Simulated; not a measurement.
# Ni3Ru: one candidate structure, part 2 of 2

Aim: relax Ni3Ru from this start, BiF3 (D0_3) type (Fm-3m, No. 225), and see where it ends.

DFT PBE, scalar-relativistic, plane waves, PAW. The steps go on from the part before.

## Step 4: Changed: mixing.algorithm broyden, mixing.beta 0.5

Input file input.yaml:

```yaml
crystal:
  lattice:
    - [0.0, 2.8875332371, 2.8875332371]
    - [2.8875332371, 0.0, 2.8875332371]
    - [2.8875332371, 2.8875332371, 0.0]
  atoms:
    - { symbol: Ni, position: [0.5, 0.5, 0.5], spin: 0.47 }
    - { symbol: Ni, position: [0.25, 0.25, 0.25], spin: 0.56 }
    - { symbol: Ni, position: [0.75, 0.75, 0.75], spin: 0.56 }
    - { symbol: Ru, position: [0.0, 0.0, 0.0], spin: 1.08 }
basis:
  ecutwfc: 420
kpoints:
  mp_grid: { grid: [14, 14, 14] }
hamiltonian:
  xc: pbe
scf:
  occupations: { method: gaussian, width: 0.1 }
  mixing: { algorithm: broyden, beta: 0.5 }
output:
  forces: true
  eigenvalues: true
  stress: true
magnetization:
  spin_polarized: true
relax:
  adjacent_minimum: "off"
  f_tol: 0.01
  max_steps: 80
  cell: { stress_tol: 0.05 }
```

Launch:

```bash
$ dft run input.yaml --threads 1 --pin off --max-ram 2560MiB --backend cpu --events-out ev --progress --plain --runs-dir out
```

Output:

```text
Warning: RAYON_NUM_THREADS=1 ignored (pool sized by the plan → 1); use --threads N
Engine: dft, x86_64-unknown-linux-gnu
Pseudopotentials: kind: paw
Pseudopotential: Ni, paw, valence charge 18, recommended cutoff 420 eV (normal), Ni.paw
Pseudopotential: Ru, paw, valence charge 16, recommended cutoff 420 eV (normal), Ru.paw
Functional definition: PBE
  parameter kappa = 0.804
  parameter beta = 0.06672455060314922
  exchange = pbe_x(kappa = kappa, mu = beta*pi^2/3)
  correlation = pbe_c(beta = beta)
Crystal: 4 atoms, lattice volume = 48.152 Å³
Basis set: ecut = 420 eV, 941 PW (Γ), exchange–correlation on 60×60×60 points (8 copies of the dense FFT grid, shifted against one another)
Bands: 44, of which v1, the nominal top of the filled ones, is band 35 counted from 1 (34 counted from 0)
Symmetry: 48 space group operations
Space group: Fm-3m (ITA 225), of the structure as read, at distance tolerance 3.6e-5 Å
Magnetic group: BNS 225.116 (UNI 1618), of the structure as read, at distance tolerance 3.6e-5 Å
k-points: 104 of 2744
Non-local potential: Ni, projectors of the file, l = 0: 3, l = 1: 2, l = 2: 3, l = 3: 1
Non-local potential: Ru, projectors of the file, l = 0: 3, l = 1: 2, l = 2: 2, l = 3: 1
PAW form: soft (Blöchl's): semilocal exchange-correlation on the pseudo side does not see the compensation charge
PAW one-centre angular grid: Ni, 590 points (default); XC on 64 Gauss nodes
PAW one-centre angular grid: Ru, 590 points (default); XC on 64 Gauss nodes
Initial density: superposition of atomic densities (chi_scale 0.1, normalization cell)
Starting moments: Σ|m| = 2.67 μB on 4 of 4 sites
Initial wavefunctions: pseudopotential atomic-orbital guess
Functional: x = pbe(κ = 0.804, μ = 0.2195149727645171), c = pbe(β = 0.06672455060314922)
SCF iter   1: F=—  HF=-23394.085250 eV  |F-HF|=—  |Δ(HF+E_count)|=         —  Δρ=6.03e-2 (↑4.41e-2 ↓6.03e-2)  dr2=4.20e0  dr2_m=1.24e-1  M=2.522 μB ∫|m|=2.572 μB  β_m=1.00  ethr=3.10e-3  ⟨swp⟩=5.4  Hψ=28536  notcnv=0  defer=30
Mixer restart at iter 1: flushing history
preconditioner: auto → Kerker (q_TF=auto, 2.904 Å⁻¹)  [metal: Δε(μ)=0.004 eV  Ē_g=7.411 eV  σ=0.100 eV  W_gap=0.02  n_scr=14 (ndim 8)  ℏωp=33.0 eV  f_vac=0.000  D(μ)=7.85/eV (n_scr^D=136)]
spin=Collinear: Kerker preconditioning applied to the charge; magnetization (m = ρ↑ − ρ↓) channel mixes plain (no charge-response kernel on spin).
SCF iter   2: F=—  HF=-23394.070353 eV  |F-HF|=—  |Δ(HF+E_count)|=   1.49e-2  Δρ=3.96e-2 (↑3.96e-2 ↓3.86e-2)  dr2=2.53e0  dr2_m=5.51e-3  M=2.506 μB ∫|m|=2.618 μB  β_m=1.00  ethr=3.10e-3  ⟨swp⟩=2.0  Hψ=15829  notcnv=0  defer=535  κ⁻¹=1.0e0(r=1)
SCF iter   3: F=—  HF=-23395.299092 eV  |F-HF|=—  |Δ(HF+E_count)|=    1.23e0  Δρ=2.03e-2 (↑1.71e-2 ↓2.03e-2)  dr2=9.00e-1  dr2_m=2.22e-3  M=2.494 μB ∫|m|=2.619 μB  β_m=1.00  ethr=3.10e-3  ⟨swp⟩=2.2  Hψ=14174  notcnv=0  defer=532  κ⁻¹=4.6e-2(r=2)
SCF iter   4: F=—  HF=-23396.868772 eV  |F-HF|=—  |Δ(HF+E_count)|=    1.57e0  Δρ=2.14e-2 (↑1.79e-2 ↓2.14e-2)  dr2=6.63e-1  dr2_m=2.34e-3  M=2.480 μB ∫|m|=2.621 μB  β_m=1.00  ethr=1.29e-3  ⟨swp⟩=3.0  Hψ=16088  notcnv=0  defer=539  κ⁻¹=3.0e-3(r=3)
SCF iter   5: F=—  HF=-23396.923241 eV  |F-HF|=—  |Δ(HF+E_count)|=   5.45e-2  Δρ=6.00e-3 (↑5.09e-3 ↓6.00e-3)  dr2=6.92e-2  dr2_m=2.52e-4  M=2.460 μB ∫|m|=2.592 μB  β_m=1.00  ethr=9.47e-4  ⟨swp⟩=2.1  Hψ=13411  notcnv=0  defer=555  κ⁻¹=2.7e-3(r=4)
SCF iter   6: F=—  HF=-23396.905508 eV  |F-HF|=—  |Δ(HF+E_count)|=         —  Δρ=8.01e-3 (↑8.01e-3 ↓6.51e-3)  dr2=4.44e-2  dr2_m=2.24e-3  M=2.489 μB ∫|m|=2.622 μB  β_m=1.00  ethr=9.89e-5  ⟨swp⟩=2.0  Hψ=14854  notcnv=0  defer=558
Mixer restart at iter 6: flushing history
SCF iter   7: F=—  HF=-23396.927199 eV  |F-HF|=—  |Δ(HF+E_count)|=   2.17e-2  Δρ=4.33e-3 (↑2.33e-3 ↓4.33e-3)  dr2=1.09e-2  dr2_m=2.26e-3  M=2.557 μB ∫|m|=2.696 μB  β_m=1.00  ethr=6.34e-5  ⟨swp⟩=2.0  Hψ=14548  notcnv=0  defer=564  κ⁻¹=1.0e0(r=1)
SCF iter   8: F=—  HF=-23396.936814 eV  |F-HF|=—  |Δ(HF+E_count)|=   9.61e-3  Δρ=4.61e-3 (↑1.91e-3 ↓4.61e-3)  dr2=1.72e-2  dr2_m=1.11e-3  M=2.603 μB ∫|m|=2.746 μB  β_m=1.00  ethr=1.55e-5  ⟨swp⟩=2.5  Hψ=14393  notcnv=0  defer=564  κ⁻¹=7.5e-2(r=2)
SCF iter   9: F=—  HF=-23396.938595 eV  |F-HF|=—  |Δ(HF+E_count)|=   1.78e-3  Δρ=3.79e-3 (↑1.52e-3 ↓3.79e-3)  dr2=1.33e-2  dr2_m=7.28e-4  M=2.610 μB ∫|m|=2.755 μB  β_m=1.00  ethr=1.55e-5  ⟨swp⟩=1.0  Hψ=9152  notcnv=0  defer=564  κ⁻¹=7.0e-3(r=3)
SCF iter  10: F=—  HF=-23396.940682 eV  |F-HF|=—  |Δ(HF+E_count)|=   2.09e-3  Δρ=1.05e-3 (↑1.05e-3 ↓8.05e-4)  dr2=1.83e-3  dr2_m=5.55e-5  M=2.593 μB ∫|m|=2.739 μB  β_m=1.00  ethr=1.55e-5  ⟨swp⟩=2.0  Hψ=13073  notcnv=0  defer=565  κ⁻¹=1.5e-3(r=4)
SCF iter  11: F=—  HF=-23396.940162 eV  |F-HF|=—  |Δ(HF+E_count)|=   5.20e-4  Δρ=1.24e-3 (↑6.60e-4 ↓1.24e-3)  dr2=1.06e-3  dr2_m=1.19e-4  M=2.575 μB ∫|m|=2.720 μB  β_m=1.00  ethr=2.61e-6  ⟨swp⟩=2.0  Hψ=15050  notcnv=0  defer=565  κ⁻¹=8.4e-4(r=5)
SCF iter  12: F=—  HF=-23396.940013 eV  |F-HF|=—  |Δ(HF+E_count)|=   1.49e-4  Δρ=5.00e-4 (↑4.80e-4 ↓5.00e-4)  dr2=1.63e-4  dr2_m=4.17e-5  M=2.585 μB ∫|m|=2.730 μB  β_m=1.00  ethr=1.51e-6  ⟨swp⟩=2.0  Hψ=13144  notcnv=0  defer=565  κ⁻¹=1.5e-4(r=6)
SCF iter  13: F=—  HF=-23396.940160 eV  |F-HF|=—  |Δ(HF+E_count)|=   1.47e-4  Δρ=4.04e-4 (↑1.19e-4 ↓4.04e-4)  dr2=6.16e-5  dr2_m=1.67e-5  M=2.603 μB ∫|m|=2.749 μB  β_m=1.00  ethr=2.33e-7  ⟨swp⟩=2.4  Hψ=16273  notcnv=0  defer=565  κ⁻¹=2.4e-5(r=7)
SCF iter  14: F=—  HF=-23396.940247 eV  |F-HF|=—  |Δ(HF+E_count)|=   8.65e-5  Δρ=1.14e-4 (↑1.14e-4 ↓8.72e-5)  dr2=6.62e-6  dr2_m=2.43e-6  M=2.599 μB ∫|m|=2.745 μB  β_m=1.00  ethr=8.80e-8  ⟨swp⟩=2.0  Hψ=14810  notcnv=0  defer=565  κ⁻¹=1.2e-5(r=8)
SCF iter  15: F=—  HF=-23396.940254 eV  |F-HF|=—  |Δ(HF+E_count)|=   7.64e-6  Δρ=1.27e-4 (↑1.27e-4 ↓5.07e-5)  dr2=6.20e-6  dr2_m=1.87e-6  M=2.594 μB ∫|m|=2.740 μB  β_m=1.00  ethr=9.45e-9  ⟨swp⟩=2.0  Hψ=16356  notcnv=0  defer=565  κ⁻¹=1.8e-5(r=8)
SCF iter  16: F=—  HF=-23396.940256 eV  |F-HF|=—  |Δ(HF+E_count)|=   1.44e-6  Δρ=4.42e-5 (↑4.42e-5 ↓2.53e-5)  dr2=1.36e-6  dr2_m=9.01e-8  M=2.590 μB ∫|m|=2.735 μB  β_m=1.00  ethr=8.86e-9  ⟨swp⟩=2.0  Hψ=14386  notcnv=0  defer=565  κ⁻¹=6.1e-6(r=8)
SCF iter  17: F=—  HF=-23396.940256 eV  |F-HF|=—  |Δ(HF+E_count)|=   4.44e-8  Δρ=1.53e-5 (↑1.53e-5 ↓1.35e-5)  dr2=1.89e-7  dr2_m=3.35e-8  M=2.589 μB ∫|m|=2.734 μB  β_m=1.00  ethr=1.94e-9  ⟨swp⟩=2.2  Hψ=12271  notcnv=0  defer=565  κ⁻¹=2.2e-6(r=8)
SCF iter  18: F=—  HF=-23396.940256 eV  |F-HF|=—  |Δ(HF+E_count)|=   9.64e-8  Δρ=1.20e-5 (↑1.09e-5 ↓1.20e-5)  dr2=1.25e-7  dr2_m=9.46e-9  M=2.589 μB ∫|m|=2.735 μB  β_m=1.00  ethr=2.70e-10  ⟨swp⟩=2.0  Hψ=14893  notcnv=0  defer=565  κ⁻¹=2.5e-6(r=8)
SCF iter  19: F=—  HF=-23396.940256 eV  |F-HF|=—  |Δ(HF+E_count)|=   7.32e-8  Δρ=2.99e-6 (↑2.99e-6 ↓2.40e-6)  dr2=4.61e-9  dr2_m=1.68e-9  M=2.590 μB ∫|m|=2.735 μB  β_m=1.00  ethr=1.78e-10  ⟨swp⟩=2.0  Hψ=13131  notcnv=0  defer=565  κ⁻¹=1.8e-6(r=8)
SCF iter  20: F=—  HF=-23396.940256 eV  |F-HF|=—  |Δ(HF+E_count)|=   1.13e-9  Δρ=3.01e-6 (↑1.23e-6 ↓3.01e-6)  dr2=4.67e-9  dr2_m=4.77e-10  M=2.590 μB ∫|m|=2.735 μB  β_m=1.00  ethr=6.58e-12  ⟨swp⟩=2.0  Hψ=14618  notcnv=0  defer=565  κ⁻¹=3.4e-6(r=8)
SCF iter  21: F=—  HF=-23396.940256 eV  |F-HF|=—  |Δ(HF+E_count)|=  2.33e-10  Δρ=2.29e-6 (↑1.40e-6 ↓2.29e-6)  dr2=2.27e-9  dr2_m=6.77e-10  M=2.590 μB ∫|m|=2.735 μB  β_m=1.00  ethr=6.58e-12  ⟨swp⟩=2.0  Hψ=16472  notcnv=0  defer=565  κ⁻¹=1.8e-6(r=8)
SCF iter  22: F=-23396.940256 eV  HF=-23396.940256 eV  |F-HF|=2.53e-8  |Δ(HF+E_count)|=   4.85e-9  Δρ=5.48e-6 (↑2.65e-6 ↓5.48e-6)  dr2=2.78e-8  dr2_m=1.32e-9  M=2.590 μB ∫|m|=2.735 μB  ethr=3.24e-12  ⟨swp⟩=6.9  Hψ=33821  notcnv=0
SCF 1 converged in 22 iterations: F = -23396.940256 eV  dr2 = 2.78e-8
relax step   1: F+E_penalty+E_count = -23396.94025584 eV  Δ(F+E_penalty+E_count) = +0.000e0 eV  max|allowed force component| = 1.619e-17 eV/Å  Δτ_max = 0.0000 Å  P = -2.852 GPa  Ω = 48.152 Å³  (22 SCF iters, dr2 threshold 1.00e-7 eV, accepted)
[... 20 lines left out ...]
relax step   2: F+E_penalty+E_count = -23396.94651814 eV  Δ(F+E_penalty+E_count) = -6.262e-3 eV  max|allowed force component| = 9.252e-17 eV/Å  Δτ_max = 0.0000 Å  P = -0.811 GPa  Ω = 47.626 Å³  energy of the carried Pulay correction = +2.144e-4 eV  (13 SCF iters, dr2 threshold 4.00e-7 eV, accepted)
[... 16 lines left out ...]
relax step   3: F+E_penalty+E_count = -23396.94710584 eV  Δ(F+E_penalty+E_count) = -5.877e-4 eV  max|allowed force component| = 6.708e-17 eV/Å  Δτ_max = 0.0000 Å  P = +0.031 GPa  Ω = 47.421 Å³  energy of the carried Pulay correction = +2.989e-4 eV  (12 SCF iters, dr2 threshold 4.00e-7 eV, accepted)
[... 22 lines left out ...]
relax step   4: F+E_penalty+E_count = -23396.94677195 eV  Δ(F+E_penalty+E_count) = +3.339e-4 eV  max|allowed force component| = 4.742e-17 eV/Å  Δτ_max = 0.0000 Å  P = +0.044 GPa  Ω = 47.421 Å³  stress off target by 4.43e-2 GPa  SCF on the basis re-selected at this cell (its energy is not comparable with the rows above)  (18 SCF iters)
basis re-selected at this cell: Δ(F+E_penalty+E_count) = +3.339e-4 eV, ΔP = +0.013 GPa vs the last step (what re-selecting the basis moved, of the pressure what is left beyond the Pulay correction that the steps carried, after the strain that the cell walked since its last selection, with what the two solves' SCF thresholds leave and, on support functions, any second-order correction that the steps lacked; it is no measure of the basis error at this ecutwfc). This SCF's stress stands 4.43e-2 GPa from its target on what of the cell is left free (relax.cell.stress_tol is 5.00e-2 GPa) and its largest allowed force component is 4.74e-17 eV/Å (relax.f_tol is 1.00e-2 eV/Å): within both
SCF converged after 18 iterations
Stability not checked: this state was not tested for a lower state beside it, because the mixer in use, unlike msr1, does not test its closes by its own steps (another_mixer; see scf.mixing.algorithm and scf.lower_state_search)
Magnetization: 2.3917 μB (36.1959 up, 33.8041 down)
Absolute magnetization: 2.5209 μB (∫|ρ↑−ρ↓|, with the PAW one-centre terms)
Spin contamination: 0.0178 ħ² per cell (⟨S²⟩ above its minimum at these occupations)
Per-site moments (μB) at R_I (Å): [(0.39567593819002905, 1.0262846896720788), (0.49941594002299533, 1.0262846896720788), (0.49941594002299516, 1.0262846896720779), (0.9661659819582086, 1.0262846896720779)]
Free energy (F): -23396.946772 eV
Harris-Foulkes:  -23396.946772 eV  (|F-HF|=2.18e-11)
Internal energy: -23396.913539 eV  (E = F + TS)
E sigma→0 (E₀):  -23396.930156 eV
Entropy (-TS):   -0.033233 eV (-8.308 meV/atom)
Fermi energy:    19.062088 eV
--- Per-component energies (eV) ---
  E_band       = -918.012011
  E_kinetic    = 1359.599410
  E_local      = -11890.291373  (includes V_loc(G=0)·N_el)
  E_nonlocal   = 2252.766337
  E_hartree    = 4862.692393
  E_xc         = -443.968879
  E_vxc        = -565.927938  (∫ρ·V_xc dr)
  E_paw        = -8351.244936  (= ΣΔE_a)
  E_vpaw       = -1799.544775  (= ΣTr[D̂ρ^β])
  E_aug_tail   = 0.001320  (compensation charges beyond the density's cutoff)
  E_ewald      = -11186.467811
  E_smearing   = -0.033233  (= −TS)
  E_closure    = -0.000000  (closes the sum)
  Σ components = -23396.946772   (vs F -23396.946772, Δ=0.00e0)
--- Forces (eV/Å), atoms counted from 1 ---
  atom   1  Ni    -0.00000000     0.00000000     0.00000000
  atom   2  Ni    -0.00000000     0.00000000     0.00000000
  atom   3  Ni     0.00000000    -0.00000000    -0.00000000
  atom   4  Ru     0.00000000     0.00000000     0.00000000
  max |Σ_I F_I| component: 1.85e-17 eV/Å
--- Stress (GPa, compression-positive) ---
        0.044281       0.000000      -0.000000
        0.000000       0.044281       0.000000
       -0.000000       0.000000       0.044281
  P = ⅓ Tr σ = 0.0443 GPa (0.443 kbar)
--- Band table (eV; the first three rows and the last of 208) ---
  k-point 0 ↑: bands = ["-84.4450", "-84.4400", "-84.0969", "-54.0081", "-44.8404", "-44.8404", "-44.8404", "-44.8278", "-44.8278", "-44.8278", "-44.4846", "-44.4846", "-44.4846", "-24.0277", "-24.0277", "-24.0277", "10.4409", "14.2754", "14.2754", "15.2823", "15.2823", "15.2823", "16.0783", "16.0783", "16.0783", "16.7687", "16.7687", "16.7687", "18.0228", "18.0228", "18.0744", "18.0744", "19.0503", "19.0503", "19.1271", "19.1271", "19.1271", "26.5856", "26.5856", "26.5856", "27.0719", "28.7263", "28.7263", "28.7263"]
[... 3 lines left out ...]
--- Relaxed structure (3 steps of the walk, 3 accepted, 1 SCFs on fresh bases) ---
  F+E_penalty+E_count = -23396.94677195 eV   max|allowed force component| = 4.742e-17 eV/Å   (the final SCF, on the basis selected at the relaxed cell)
  cell:  # Å, volume = 47.4209 Å³
    - [2.706916392475782e-34, 2.8728520816842, 2.8728520816842]
    - [2.8728520816842, -1.4330733842518848e-34, 2.8728520816842]
    - [2.8728520816842, 2.8728520816842, -1.2101508578127024e-34]
  atoms:
    - { symbol: Ni, position: [0.5000000000000001, 0.5000000000000001, 0.5000000000000001] }
    - { symbol: Ni, position: [0.25000000000000006, 0.25000000000000006, 0.25000000000000006] }
    - { symbol: Ni, position: [0.7500000000000002, 0.7500000000000002, 0.7500000000000002] }
    - { symbol: Ru, position: [-1.541525208410814e-34, 1.7256397685139647e-34, 7.616437226908642e-35] }
```

Run time: 91 s. Hardware: 1 thread of Intel Xeon 6975P-C (Granite Rapids), shared host; peak memory 0.68 GiB.

```csv
run,ending,energy change,pressure (GPa),gap (eV),abs. moment (μB),force (eV/Å),cycles,time
step 3,converged,0,0.0,0.00,2.52,0.00,-,76 s
variant,converged,0.0 meV/atom,0.0,0.00,2.52,0.00,-,91 s
```

Same state: the changed mixing leaves the energy within 0.5 meV/atom.

## Step 5: Results

The summary covers parts 1 to 2. Changes of volume or cell count from the first structure of part 1.

Formation energies count from the elements, computed with the same settings in runs not shown here.

```
                          quantity                                                                      value
               cell (conventional)  a = 5.746 Å, b = 5.746 Å, c = 5.746 Å, α = 90.00°, β = 90.00°, γ = 90.00°
                       space group                                                            Fm-3m (No. 225)
                            volume                                                              11.86 Å³/atom
                   gap on the mesh                                                               none (metal)
formation energy from the elements                                                             +0.231 eV/atom
                    largest moment                                                                    0.97 μB
```

**Reading.** The space group stayed Fm-3m, and from the first guess the volume went from 12.04 to 11.86 Å³/atom. The formation energy of +0.23 eV/atom is positive, so the elements lie lower than this structure; another structure of the compound can lie lower.
